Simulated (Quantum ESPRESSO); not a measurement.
Wanted: the native input for a Quantum ESPRESSO 7.5 run.

| Property | Result |
| --- | --- |
| Task | single point |
| Functional | PBE |
| Potentials or basis | SSSP 1.3 efficiency PBE |
| Cutoff | 748 eV |
| Density cutoff | 5987 eV |
| k mesh | 6 × 6 × 4 |
| Occupations | fermi-dirac, width 0.05 eV |
| Spin | no spin polarisation |
| Mixing beta | 0.5 |
| Most SCF iterations | 120 |
| SCF threshold | 1e-09 Ry |

Crystal: PbI2Cl2.

```xyz
5
Lattice="5.2380 0.0000 0.0000 -2.6190 4.5362 0.0000 0.0000 0.0000 7.1673" Properties=species:S:1:pos:R:3 pbc="T T T"
Pb    0.0000    0.0000    0.0000
I     0.0000    3.0241    5.4923
I     2.6190    1.5121    1.6750
Cl    0.0000    3.0241    4.1169
Cl    2.6190    1.5121    3.0504
```

The cell was built by a generator and needn't be a form met in nature.

One way to write it, as run:

pw.in

```
&CONTROL
  calculation = 'scf'
  prefix = 'pwscf'
  outdir = './tmp'
  pseudo_dir = './pseudo'
  tprnfor = .true.
  tstress = .true.
  disk_io = 'nowf'
/
&SYSTEM
  ibrav = 0
  nat = 5
  ntyp = 3
  ecutwfc = 55
  ecutrho = 440
  nbnd = 30
  occupations = 'smearing'
  smearing = 'fd'
  degauss = 0.00367493
/
&ELECTRONS
  conv_thr = 1d-09
  electron_maxstep = 120
  mixing_beta = 0.5
/
ATOMIC_SPECIES
Pb   207.2000 Pb.pbe-dn-kjpaw_psl.0.2.2.UPF
I    126.9045 I.pbe-n-kjpaw_psl.0.2.UPF
Cl    35.4500 cl_pbe_v1.4.uspp.F.UPF
CELL_PARAMETERS angstrom
   5.2379605500    0.0000000000    0.0000000000
  -2.6189802700    4.5362069000    0.0000000000
   0.0000000000    0.0000000000    7.1673469100
ATOMIC_POSITIONS crystal
Pb     0.0000000000    0.0000000000    0.0000000000
I      0.3333333300    0.6666666700    0.7663000200
I      0.6666666700    0.3333333300    0.2336999800
Cl     0.3333333300    0.6666666700    0.5744000100
Cl     0.6666666700    0.3333333300    0.4255999900
K_POINTS automatic
6 6 4 0 0 0
```

Potentials or basis: SSSP 1.3 efficiency PBE.

Run with:

```sh
$ OMP_NUM_THREADS=1 pw.x -in pw.in > pw.out
```

It gave:

```
Pressure               : 145.0 GPa
Largest force          : 167.741 eV/Å
Band gap on the k mesh : none (metal or under the smearing width)
```

Caveat: the pressure on the cell as given is tens of GPa; forces of over 1 eV/Å show positions far from the minimum, so gaps and moduli don't describe the material at rest.

It took 2.4 min on 1 thread of Intel(R) Xeon(R) Platinum 8488C (Sapphire Rapids), on a shared host, peak memory 0.73 GiB.
